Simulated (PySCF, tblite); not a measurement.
# C₅H₆O: Lewis adducts, part 2 of 4

tblite 0.8.0 and PySCF 2.14.0. Atoms count from 0. The steps go on from the part before.

### 13 Relaxing the molecule with GFN2-xTB

This step treats C5H7O−, `CC1=C[C@H]([O-])C1`.

What the job is given:

```
{"job": {"kind": "relax", "xc": "GFN2-xTB", "basis": "xTB"}, "charge": -1, "multiplicity": 1}
C     -1.701600     0.046300    -0.215700
C     -0.252700     0.058000    -0.185400
C      0.756100     0.331400    -1.050600
C      1.793000     0.044400    -0.081000
O      2.988900     0.022700    -0.020200
C      0.683000    -0.308400     0.973700
H     -2.107700    -0.950000    -0.003800
H     -2.089000     0.386300    -1.182300
H     -2.115800     0.708700     0.569800
H      0.728300     0.666000    -2.089500
H      0.656500     0.354300     1.855300
H      0.665800    -1.362600     1.322300
H      1.856100     1.030800     0.417900
```

Log:

```text
step      E/eV     max force
  0    -499.28622   12.125
  1    -500.42090    7.226
  2    -501.04808    3.631
  3    -501.56847    1.903
  4    -501.68474    1.747
  5    -501.81429    1.303
  6    -501.89609    0.597
  7    -501.92080    0.510
  8    -501.96912    0.591
  9    -501.99687    0.525
 10    -502.01997    0.352
 11    -502.03677    0.274
 12    -502.04467    0.214
 13    -502.04842    0.187
 14    -502.05155    0.178
 15    -502.05433    0.164
 16    -502.05677    0.122
 17    -502.05819    0.090
 18    -502.05919    0.092
 19    -502.06028    0.108
 20    -502.06145    0.093
 21    -502.06250    0.093
 22    -502.06344    0.102
 23    -502.06449    0.096
 24    -502.06588    0.109
 25    -502.06764    0.142
 26    -502.06956    0.124
 27    -502.07124    0.101
 28    -502.07239    0.089
 29    -502.07300    0.062
 30    -502.07335    0.057
 31    -502.07368    0.056
 32    -502.07411    0.059
 33    -502.07463    0.065
 34    -502.07516    0.080
 35    -502.07559    0.060
 36    -502.07587    0.038
 37    -502.07606    0.038
 38    -502.07621    0.039
 39    -502.07634    0.040
 40    -502.07647    0.034
 41    -502.07659    0.025
 42    -502.07668    0.021
 43    -502.07673    0.020
 44    -502.07675    0.013
 45    -502.07677    0.012
 46    -502.07677    0.006
```

Along the way: (not every step is listed)

```csv
step,energy from step 0 (eV),largest force (eV/Å)
0,0.0000,12.1254
1,-1.1347,7.2264
2,-1.7619,3.6306
3,-2.2822,1.9033
4,-2.3985,1.7469
5,-2.5281,1.3029
6,-2.6099,0.5971
7,-2.6346,0.5096
8,-2.6829,0.5908
11,-2.7505,0.2741
14,-2.7653,0.1779
17,-2.7720,0.0896
20,-2.7752,0.0934
23,-2.7783,0.0963
26,-2.7833,0.1235
29,-2.7868,0.0620
32,-2.7879,0.0592
35,-2.7894,0.0597
38,-2.7900,0.0389
41,-2.7904,0.0248
42,-2.7905,0.0209
43,-2.7905,0.0203
44,-2.7905,0.0131
45,-2.7905,0.0115
46,-2.7905,0.0062
```

Distances of close pairs at the start and the end, largest changes first:

```csv
bond,before (Å),after (Å),change (Å)
C2–C3,1.448,1.563,+0.114
C3–O4,1.198,1.283,+0.085
C3–C5,1.571,1.638,+0.066
C0–C1,1.449,1.500,+0.051
C3–H12,1.107,1.152,+0.045
C1–C5,1.534,1.497,-0.037
C1–C2,1.357,1.326,-0.031
C5–H11,1.110,1.090,-0.020
```

The next job starts from the end point, and lists it.

### 14 Infrared spectrum with GFN2-xTB

What the job is given:

```
{"job": {"kind": "ir", "xc": "GFN2-xTB", "basis": "xTB"}, "charge": -1, "multiplicity": 1}
C     -1.728781    -0.013711    -0.225170
C     -0.233172     0.069709    -0.148757
C      0.716001     0.440574    -0.997172
C      1.875249     0.260763     0.035342
O      2.887513    -0.493097    -0.192826
C      0.659062    -0.233925     1.014015
H     -2.068230    -1.034255    -0.030903
H     -2.083393     0.288075    -1.211705
H     -2.188858     0.636875     0.523832
H      0.678692     0.732801    -2.040932
H      0.476709     0.342167     1.928957
H      0.740583    -1.292985     1.258979
H      2.129614     1.324891     0.396788
```

Log:

```text
mode    cm-1     km/mol
  1     112.8      0.54
  2     126.7      4.01
  3     272.1      1.08
  4     369.4      4.81
  5     436.5      1.89
  6     480.1      8.12
  7     623.2      2.08
  8     700.7     59.57
  9     774.3     27.39
 10     834.5     44.68
 11     921.0     56.02
 12     946.8     22.98
 13     970.1     10.09
 14     989.8     26.27
 15    1069.7      0.15
 16    1112.0     16.54
 17    1120.1     16.21
 18    1151.7     29.08
 19    1278.7     47.04
 20    1332.9    112.89
 21    1378.8     16.70
 22    1384.0    485.32
 23    1460.0      9.34
 24    1496.0      0.12
 25    1503.2      0.40
 26    1712.0     14.07
 27    2166.5    607.39
 28    2872.0    192.74
 29    2938.3     89.96
 30    2958.8     56.98
 31    2966.4    229.05
 32    2973.9     64.71
 33    2987.0    136.98
ZPE 265.690  H(298)-E 284.657  G(298)-E 187.947 kJ/mol  S 324.37 J/(mol K)
```

Which atoms move in the most intense modes:

```csv
cm⁻¹,km/mol,atoms
1333,112.9,"H12 52 %, O4 27 %, C3 19 %"
1384,485.3,"C3 44 %, H12 35 %, O4 11 %"
2166,607.4,H12 95 %
2872,192.7,H10 91 %
2938,90.0,"H8 64 %, H6 27 %"
2966,229.1,"H11 70 %, H9 12 %"
2974,64.7,"H9 72 %, H11 12 %"
2987,137.0,H7 84 %
```

### 15 Geometry optimisation at PBE0-D3(BJ)/def2-SVP

This step treats C5H7O−, `CC1=C[C@H]([O-])C1`.

The job, as its differences from that of step 14:

```diff
@@ -1,2 +1,2 @@
-{"job": {"kind": "ir", "xc": "GFN2-xTB", "basis": "xTB"}, "charge": -1, "multiplicity": 1}
+{"job": {"xc": "PBE0", "basis": "def2-SVP", "d3": "d3bj", "grid": 1, "kind": "geom"}, "charge": -1, "multiplicity": 1}
 C     -1.728781    -0.013711    -0.225170
```

Log:

```text
step   0  E = -269.38327478  max force = 0.023356
step   1  E = -269.38563489  max force = 0.003258
step   2  E = -269.38572508  max force = 0.000663
step   3  E = -269.38573087  max force = 0.000510
step   4  E = -269.38572640  max force = 0.000398
step   5  E = -269.38572910  max force = 0.000243
optimisation converged
```

It took 40 s on 1 thread of Intel Xeon at 2.70GHz, shared host.

The steps of the relaxation:

```csv
step,energy from step 0 (eV),largest force component (eV/Å)
0,0.0000,1.2010
1,-0.0642,0.1675
2,-0.0667,0.0341
3,-0.0668,0.0262
4,-0.0667,0.0205
5,-0.0668,0.0125
```

Close pairs (by a distance rule), those that changed most:

```csv
bond,before (Å),after (Å),change (Å)
C3–C5,1.638,1.665,+0.028
C2–H9,1.085,1.103,+0.018
C1–C2,1.326,1.344,+0.018
C5–H10,1.096,1.112,+0.015
C0–H8,1.094,1.107,+0.013
C0–H6,1.093,1.106,+0.013
C5–H11,1.090,1.103,+0.013
C0–H7,1.091,1.103,+0.012
```

The end geometry stands in the next job.

```csv
at the end point,value
point group (found at 0.08 Å tolerance),C1
"rotational constants (GHz, main isotopes)","10.352, 2.349, 2.061"
```

### 16 Single point (C5H7O−, CC1=C[C@H]([O-])C1): wB97X-D3(BJ)/ma-def2-SVP

Geometry: PBE0-D3(BJ)/def2-SVP.

What the job is given:

```
{"job": {"kind": "sp", "xc": "wB97X", "basis": "ma-def2-SVP", "d3": "d3bj", "grid": 2}, "charge": -1, "multiplicity": 1}
C     -1.724413    -0.109524    -0.235974
C     -0.241829     0.031789    -0.138187
C      0.711656     0.431671    -0.996578
C      1.880766     0.393969     0.043742
O      2.960790    -0.259919    -0.154672
C      0.675430    -0.200285     1.027270
H     -2.056045    -1.142724    -0.020825
H     -2.098442     0.165832    -1.236652
H     -2.236043     0.535487     0.504029
H      0.673811     0.658407    -2.074866
H      0.428821     0.295783     1.991415
H      0.918488    -1.261383     1.204531
H      1.969501     1.493540     0.400437
```

Log:

```text
coarse grid: 10856 points
cycle   1  E = -269.6088464587  dE =  9.706e-01  |g| = 8.821e-01  |ddm| = 6.031e+00
cycle   2  E = -268.8780444726  dE =  7.308e-01  |g| = 1.910e+00  |ddm| = 8.897e+02
cycle   3  E = -269.7820497846  dE = -9.040e-01  |g| = 1.654e-01  |ddm| = 8.776e+02
cycle   4  E = -269.7900473976  dE = -7.998e-03  |g| = 8.503e-02  |ddm| = 4.025e+00
cycle   5  E = -269.7919405371  dE = -1.893e-03  |g| = 1.588e-02  |ddm| = 3.274e+00
cycle   6  E = -269.7920430130  dE = -1.025e-04  |g| = 9.811e-03  |ddm| = 1.727e+00
cycle   7  E = -269.7920721539  dE = -2.914e-05  |g| = 2.259e-03  |ddm| = 5.012e-01
cycle   8  E = -269.7920759082  dE = -3.754e-06  |g| = 6.207e-04  |ddm| = 3.360e-01
final grid: 104856 points
cycle   9  E = -269.8347776351  dE = -1.398e-05  |g| = 5.421e-03  |ddm| = 9.679e-02
cycle  10  E = -269.8347745165  dE =  3.119e-06  |g| = 6.961e-03  |ddm| = 5.215e-02
cycle  11  E = -269.8347834902  dE = -8.974e-06  |g| = 2.722e-04  |ddm| = 4.677e-02
cycle  12  E = -269.8347835204  dE = -3.020e-08  |g| = 1.411e-04  |ddm| = 9.399e-03
cycle  13  E = -269.8347835293  dE = -8.830e-09  |g| = 3.532e-05  |ddm| = 6.017e-03
converged SCF energy = -269.8347835293
```

It took 9.3 s on 1 thread of Intel Xeon at 2.70GHz, shared host; peak memory 0.59 GiB.

### 17 Single point (C5H7O−, CC1=C[C@H]([O-])C1): wB97X-D3(BJ)/ma-def2-SVP in water

Geometry: PBE0-D3(BJ)/def2-SVP.

The job, as its differences from that of step 16:

```diff
@@ -1,2 +1,2 @@
-{"job": {"kind": "sp", "xc": "wB97X", "basis": "ma-def2-SVP", "d3": "d3bj", "grid": 2}, "charge": -1, "multiplicity": 1}
+{"job": {"kind": "sp", "xc": "wB97X", "basis": "ma-def2-SVP", "d3": "d3bj", "grid": 2, "solvent": "water"}, "charge": -1, "multiplicity": 1}
 C     -1.724413    -0.109524    -0.235974
```

Log:

```text
final grid: 104856 points
cycle   1  E = -269.9405609653  dE = -5.888e-03  |g| = 5.705e-02  |ddm| = 3.544e+00
cycle   2  E = -269.9411932766  dE = -6.323e-04  |g| = 5.436e-02  |ddm| = 6.213e-01
cycle   3  E = -269.9418245209  dE = -6.312e-04  |g| = 1.044e-02  |ddm| = 2.225e-01
cycle   4  E = -269.9418992128  dE = -7.469e-05  |g| = 5.703e-03  |ddm| = 1.589e-01
cycle   5  E = -269.9419118745  dE = -1.266e-05  |g| = 8.605e-04  |ddm| = 5.288e-02
cycle   6  E = -269.9419123895  dE = -5.150e-07  |g| = 5.040e-04  |ddm| = 1.377e-02
cycle   7  E = -269.9419124940  dE = -1.045e-07  |g| = 1.106e-04  |ddm| = 6.472e-03
cycle   8  E = -269.9419125053  dE = -1.125e-08  |g| = 4.760e-05  |ddm| = 2.212e-03
cycle   9  E = -269.9419125066  dE = -1.331e-09  |g| = 1.431e-05  |ddm| = 3.582e-04
converged SCF energy = -269.9419125066
```

It took 11 s on 1 thread of Intel Xeon at 2.70GHz, shared host; peak memory 0.69 GiB.

### 18 Geometry optimisation with GFN2-xTB

This step treats C₅H₆FO−, `C[C@@]1(F)C=C([O-])C1`.

What the job is given:

```
{"job": {"kind": "relax", "xc": "GFN2-xTB", "basis": "xTB"}, "charge": -1, "multiplicity": 1}
C     -1.701600     0.046300    -0.215700
C     -0.252700     0.058000    -0.185400
C      0.756100     0.331400    -1.050600
C      1.793000     0.044400    -0.081000
O      2.988900     0.022700    -0.020200
C      0.683000    -0.308400     0.973700
H     -2.107700    -0.950000    -0.003800
H     -2.089000     0.386300    -1.182300
H     -2.115800     0.708700     0.569800
H      0.728300     0.666000    -2.089500
H      0.656500     0.354300     1.855300
H      0.665800    -1.362600     1.322300
F     -0.350600    -1.140800    -0.802600
```

Log:

```text
step      E/eV     max force
  0    -614.61305   11.752
  1    -616.63929    7.908
  2    -617.46800    3.674
  3    -617.90522    1.659
  4    -618.06579    0.917
  5    -618.14393    0.800
  6    -618.23032    0.749
  7    -618.28756    0.649
  8    -618.34539    0.655
  9    -618.39936    0.604
 10    -618.44367    0.656
 11    -618.47338    0.522
 12    -618.50175    0.377
 13    -618.52477    0.396
 14    -618.54501    0.358
 15    -618.56469    0.344
 16    -618.57927    0.272
 17    -618.59157    0.261
 18    -618.60478    0.255
 19    -618.61790    0.250
 20    -618.63037    0.286
 21    -618.64196    0.295
 22    -618.65233    0.287
 23    -618.66194    0.244
 24    -618.67118    0.219
 25    -618.68020    0.281
 26    -618.69083    0.333
 27    -618.70135    0.390
 28    -618.71542    0.363
 29    -618.72598    0.253
 30    -618.73443    0.275
 31    -618.73839    0.198
 32    -618.74293    0.170
 33    -618.74543    0.207
 34    -618.74777    0.152
 35    -618.74939    0.095
 36    -618.75055    0.094
 37    -618.75129    0.079
 38    -618.75180    0.078
 39    -618.75227    0.051
 40    -618.75270    0.050
 41    -618.75299    0.043
 42    -618.75321    0.053
 43    -618.75346    0.058
 44    -618.75387    0.063
 45    -618.75447    0.083
 46    -618.75518    0.076
 47    -618.75592    0.085
 48    -618.75678    0.096
 49    -618.75781    0.090
 50    -618.75894    0.098
 51    -618.75989    0.076
 52    -618.76043    0.044
 53    -618.76074    0.050
 54    -618.76103    0.051
 55    -618.76137    0.051
 56    -618.76166    0.053
 57    -618.76189    0.047
 58    -618.76204    0.034
 59    -618.76221    0.028
 60    -618.76233    0.034
 61    -618.76252    0.035
 62    -618.76270    0.040
 63    -618.76292    0.040
 64    -618.76313    0.033
 65    -618.76326    0.027
 66    -618.76332    0.020
 67    -618.76337    0.016
 68    -618.76340    0.014
 69    -618.76342    0.009
```

The steps of the relaxation: (not every step is listed)

```csv
step,energy from step 0 (eV),largest force (eV/Å)
0,0.0000,11.7523
1,-2.0262,7.9081
2,-2.8549,3.6739
3,-3.2922,1.6593
4,-3.4527,0.9171
5,-3.5309,0.8000
6,-3.6173,0.7493
7,-3.6745,0.6487
8,-3.7323,0.6553
13,-3.9117,0.3958
18,-3.9917,0.2553
23,-4.0489,0.2440
28,-4.1024,0.3634
33,-4.1324,0.2068
38,-4.1387,0.0779
43,-4.1404,0.0577
48,-4.1437,0.0960
53,-4.1477,0.0497
58,-4.1490,0.0337
63,-4.1499,0.0399
64,-4.1501,0.0332
65,-4.1502,0.0269
66,-4.1503,0.0202
67,-4.1503,0.0162
68,-4.1504,0.0139
69,-4.1504,0.0092
```

Distances of close pairs at the start and the end, largest changes first:

```csv
bond,before (Å),after (Å),change (Å)
C1–C2,1.357,1.472,+0.115
C1–F12,1.352,1.462,+0.110
C2–C3,1.448,1.372,-0.076
C0–C1,1.449,1.525,+0.076
C3–O4,1.198,1.244,+0.046
C0–H8,1.108,1.087,-0.021
C5–H11,1.110,1.091,-0.020
C2–H9,1.092,1.078,-0.014
```

The next job starts from the end point, and lists it.

### 19 Infrared spectrum with GFN2-xTB

What the job is given:

```
{"job": {"kind": "ir", "xc": "GFN2-xTB", "basis": "xTB"}, "charge": -1, "multiplicity": 1}
C     -1.626753     0.190230    -0.172975
C     -0.258572    -0.455927    -0.363044
C      0.803864     0.276035    -1.071949
C      1.661479     0.296647    -0.000958
O      2.765801     0.774674     0.314435
C      0.660067    -0.538091     0.862724
H     -2.251035    -0.420173     0.480749
H     -2.123701     0.294330    -1.137277
H     -1.497404     1.175468     0.268363
H      0.831617     0.665794    -2.076129
H      0.272869    -0.062330     1.768233
H      0.986811    -1.552422     1.096286
F     -0.570758    -1.787956    -0.878514
```

Log:

```text
mode    cm-1     km/mol
  1     102.8      4.80
  2     191.2      0.19
  3     286.9      1.08
  4     341.1      4.60
  5     348.2     12.56
  6     440.5     12.81
  7     504.1      8.21
  8     525.4      4.49
  9     561.7     21.38
 10     602.5     74.16
 11     695.0    169.05
 12     818.8     36.50
 13     909.1     23.31
 14     955.3     27.13
 15     958.0      3.31
 16    1000.3     14.05
 17    1081.1     87.57
 18    1115.8     37.31
 19    1147.5     16.95
 20    1197.4     22.82
 21    1257.4    213.04
 22    1296.5     10.32
 23    1373.2      1.09
 24    1459.3      6.78
 25    1491.0      0.31
 26    1498.5      0.90
 27    1796.5    831.95
 28    2914.4    131.36
 29    2960.0     94.64
 30    2982.6     85.87
 31    3001.8     55.30
 32    3030.8     44.79
 33    3058.5    170.56
ZPE 250.639  H(298)-E 271.101  G(298)-E 170.542 kJ/mol  S 337.28 J/(mol K)
```

Which atoms move in the most intense modes:

```csv
cm⁻¹,km/mol,atoms
695,169.1,"C1 40 %, O4 15 %"
1081,87.6,"H9 25 %, C1 16 %, H8 14 %, H10 13 %"
1257,213.0,"C1 33 %, C2 29 %, C3 13 %"
1796,832.0,"C3 69 %, O4 18 %, C2 11 %"
2914,131.4,H10 89 %
2960,94.6,H11 90 %
2983,85.9,H6 89 %
3058,170.6,H9 92 %
```

### 20 Geometry optimisation at PBE0-D3(BJ)/def2-SVP

This step treats C5H6FO−, `C[C@@]1(F)C=C([O-])C1`.

The job, as its differences from that of step 19:

```diff
@@ -1,2 +1,2 @@
-{"job": {"kind": "ir", "xc": "GFN2-xTB", "basis": "xTB"}, "charge": -1, "multiplicity": 1}
+{"job": {"xc": "PBE0", "basis": "def2-SVP", "d3": "d3bj", "grid": 1, "kind": "geom"}, "charge": -1, "multiplicity": 1}
 C     -1.626753     0.190230    -0.172975
```

Log:

```text
step   0  E = -368.52638368  max force = 0.027768
step   1  E = -368.52852276  max force = 0.003102
step   2  E = -368.52858755  max force = 0.001921
step   3  E = -368.52861072  max force = 0.000694
step   4  E = -368.52861316  max force = 0.000917
step   5  E = -368.52862260  max force = 0.000429
optimisation converged
```

It took 46 s on 1 thread of Intel Xeon at 2.70GHz, shared host; peak memory 0.56 GiB.

Step by step:

```csv
step,energy from step 0 (eV),largest force component (eV/Å)
0,0.0000,1.4279
1,-0.0582,0.1595
2,-0.0600,0.0988
3,-0.0606,0.0357
4,-0.0607,0.0472
5,-0.0609,0.0221
```

Close pairs (by a distance rule), those that changed most:

```csv
bond,before (Å),after (Å),change (Å)
C2–C3,1.372,1.404,+0.032
C1–F12,1.462,1.442,-0.020
C2–H9,1.078,1.096,+0.019
C5–H10,1.094,1.108,+0.014
C5–H11,1.091,1.104,+0.013
C0–H6,1.091,1.104,+0.013
C0–H7,1.090,1.103,+0.013
C0–H8,1.087,1.100,+0.013
```

The final coordinates are the input of the step that follows.

```csv
at the end point,value
point group (found at 0.08 Å tolerance),C1
"rotational constants (GHz, main isotopes)","5.681, 1.824, 1.752"
```

### 21 Single point (C5H6FO−, C[C@@]1(F)C=C([O-])C1): wB97X-D3(BJ)/ma-def2-SVP

Geometry: PBE0-D3(BJ)/def2-SVP.

What the job is given:

```
{"job": {"kind": "sp", "xc": "wB97X", "basis": "ma-def2-SVP", "d3": "d3bj", "grid": 2}, "charge": -1, "multiplicity": 1}
C     -1.604262     0.294280    -0.233701
C     -0.279936    -0.438772    -0.367047
C      0.857184     0.200239    -1.057045
C      1.714155     0.143483     0.053683
O      2.848651     0.500242     0.388092
C      0.602423    -0.567415     0.890079
H     -2.323674    -0.279997     0.375903
H     -2.052151     0.449311    -1.229421
H     -1.447248     1.279719     0.229682
H      0.939889     0.627709    -2.062913
H      0.255368    -0.014660     1.785007
H      0.803384    -1.616414     1.171144
F     -0.668912    -1.736367    -0.862147
```

Log:

```text
coarse grid: 11328 points
cycle   1  E = -368.8363957439  dE =  1.155e+00  |g| = 9.114e-01  |ddm| = 5.487e+00
cycle   2  E = -368.7515749436  dE =  8.482e-02  |g| = 1.209e+00  |ddm| = 4.109e+00
cycle   3  E = -369.0121618437  dE = -2.606e-01  |g| = 1.142e-01  |ddm| = 2.559e+00
cycle   4  E = -369.0148876552  dE = -2.726e-03  |g| = 5.032e-02  |ddm| = 3.035e-01
cycle   5  E = -369.0154640052  dE = -5.764e-04  |g| = 1.290e-02  |ddm| = 1.224e-01
cycle   6  E = -369.0155083175  dE = -4.431e-05  |g| = 4.905e-03  |ddm| = 4.053e-02
cycle   7  E = -369.0155179301  dE = -9.613e-06  |g| = 1.418e-03  |ddm| = 2.853e-02
final grid: 111088 points
cycle   8  E = -369.0747946415  dE = -2.116e-05  |g| = 5.936e-03  |ddm| = 7.541e-02
cycle   9  E = -369.0747902935  dE =  4.348e-06  |g| = 7.950e-03  |ddm| = 1.816e-02
cycle  10  E = -369.0748019327  dE = -1.164e-05  |g| = 3.795e-04  |ddm| = 1.149e-02
cycle  11  E = -369.0748019857  dE = -5.300e-08  |g| = 2.814e-04  |ddm| = 3.085e-03
cycle  12  E = -369.0748020084  dE = -2.272e-08  |g| = 6.832e-05  |ddm| = 1.774e-03
cycle  13  E = -369.0748020114  dE = -3.003e-09  |g| = 3.308e-05  |ddm| = 8.487e-04
converged SCF energy = -369.0748020114
```

Run time: 16 s. Hardware: 1 thread of Intel Xeon at 2.70GHz, shared host; peak memory 0.63 GiB.

### 22 Single point (F−): wB97X-D3(BJ)/ma-def2-SVP

Geometry: atom.

What the job is given:

```
{"job": {"kind": "sp", "xc": "wB97X", "basis": "ma-def2-SVP", "d3": "d3bj", "grid": 2}, "charge": -1, "multiplicity": 1}
F      0.000000     0.000000     0.000000
```

Log:

```text
coarse grid: 1088 points
cycle   1  E = -99.6468795247  dE = -1.970e-01  |g| = 7.742e-01  |ddm| = 3.991e-01
cycle   2  E = -99.5427245317  dE =  1.042e-01  |g| = 1.192e+00  |ddm| = 1.098e+00
cycle   3  E = -99.7687874726  dE = -2.261e-01  |g| = 3.330e-02  |ddm| = 5.692e-01
cycle   4  E = -99.7689355574  dE = -1.481e-04  |g| = 1.490e-02  |ddm| = 2.511e-02
cycle   5  E = -99.7689662361  dE = -3.068e-05  |g| = 4.641e-04  |ddm| = 9.479e-03
cycle   6  E = -99.7689662681  dE = -3.194e-08  |g| = 2.772e-05  |ddm| = 3.081e-04
final grid: 11608 points
cycle   7  E = -99.7846088574  dE = -7.421e-07  |g| = 4.158e-03  |ddm| = 3.552e-03
cycle   8  E = -99.7846072639  dE =  1.594e-06  |g| = 5.282e-03  |ddm| = 4.561e-03
cycle   9  E = -99.7846116130  dE = -4.349e-06  |g| = 3.537e-05  |ddm| = 2.477e-03
cycle  10  E = -99.7846116134  dE = -3.204e-10  |g| = 2.461e-06  |ddm| = 3.692e-05
converged SCF energy = -99.7846116134
```

It took 0.19 s on 1 thread of Intel Xeon at 2.70GHz, shared host.

### 23 Single point (C5H6FO−, C[C@@]1(F)C=C([O-])C1): wB97X-D3(BJ)/ma-def2-SVP in water

Geometry: PBE0-D3(BJ)/def2-SVP.

What the job is given:

```
{"job": {"kind": "sp", "xc": "wB97X", "basis": "ma-def2-SVP", "d3": "d3bj", "grid": 2, "solvent": "water"}, "charge": -1, "multiplicity": 1}
C     -1.604262     0.294280    -0.233701
C     -0.279936    -0.438772    -0.367047
C      0.857184     0.200239    -1.057045
C      1.714155     0.143483     0.053683
O      2.848651     0.500242     0.388092
C      0.602423    -0.567415     0.890079
H     -2.323674    -0.279997     0.375903
H     -2.052151     0.449311    -1.229421
H     -1.447248     1.279719     0.229682
H      0.939889     0.627709    -2.062913
H      0.255368    -0.014660     1.785007
H      0.803384    -1.616414     1.171144
F     -0.668912    -1.736367    -0.862147
```

Log:

```text
final grid: 111088 points
cycle   1  E = -369.1683721692  dE = -3.206e-03  |g| = 3.726e-02  |ddm| = 1.126e+00
cycle   2  E = -369.1687028709  dE = -3.307e-04  |g| = 3.274e-02  |ddm| = 2.752e-01
cycle   3  E = -369.1689254197  dE = -2.225e-04  |g| = 8.956e-03  |ddm| = 5.995e-02
cycle   4  E = -369.1689632020  dE = -3.778e-05  |g| = 3.421e-03  |ddm| = 5.793e-02
cycle   5  E = -369.1689700816  dE = -6.880e-06  |g| = 6.527e-04  |ddm| = 2.413e-02
cycle   6  E = -369.1689705399  dE = -4.583e-07  |g| = 3.063e-04  |ddm| = 8.592e-03
cycle   7  E = -369.1689706068  dE = -6.686e-08  |g| = 1.379e-04  |ddm| = 3.733e-03
cycle   8  E = -369.1689706172  dE = -1.046e-08  |g| = 4.837e-05  |ddm| = 1.269e-03
cycle   9  E = -369.1689706185  dE = -1.295e-09  |g| = 1.797e-05  |ddm| = 4.002e-04
converged SCF energy = -369.1689706185
```

It took 21 s on 1 thread of Intel Xeon at 2.70GHz, shared host; peak memory 0.72 GiB.

### 24 Single point (F−): wB97X-D3(BJ)/ma-def2-SVP in water

Geometry: atom.

What the job is given:

```
{"job": {"kind": "sp", "xc": "wB97X", "basis": "ma-def2-SVP", "d3": "d3bj", "grid": 2, "solvent": "water"}, "charge": -1, "multiplicity": 1}
F      0.000000     0.000000     0.000000
```

Log:

```text
final grid: 11608 points
cycle   1  E = -99.9262508545  dE = -2.277e-04  |g| = 2.004e-02  |ddm| = 4.832e-02
cycle   2  E = -99.9262307723  dE =  2.008e-05  |g| = 2.184e-02  |ddm| = 1.824e-02
cycle   3  E = -99.9263064939  dE = -7.572e-05  |g| = 1.709e-03  |ddm| = 1.116e-02
cycle   4  E = -99.9263069065  dE = -4.127e-07  |g| = 1.968e-05  |ddm| = 8.905e-04
cycle   5  E = -99.9263069067  dE = -1.696e-10  |g| = 1.449e-07  |ddm| = 3.351e-05
converged SCF energy = -99.9263069067
```

Run time: 0.12 s. Hardware: 1 thread of Intel Xeon at 2.70GHz, shared host.

(Continued in part 3 of 4.)
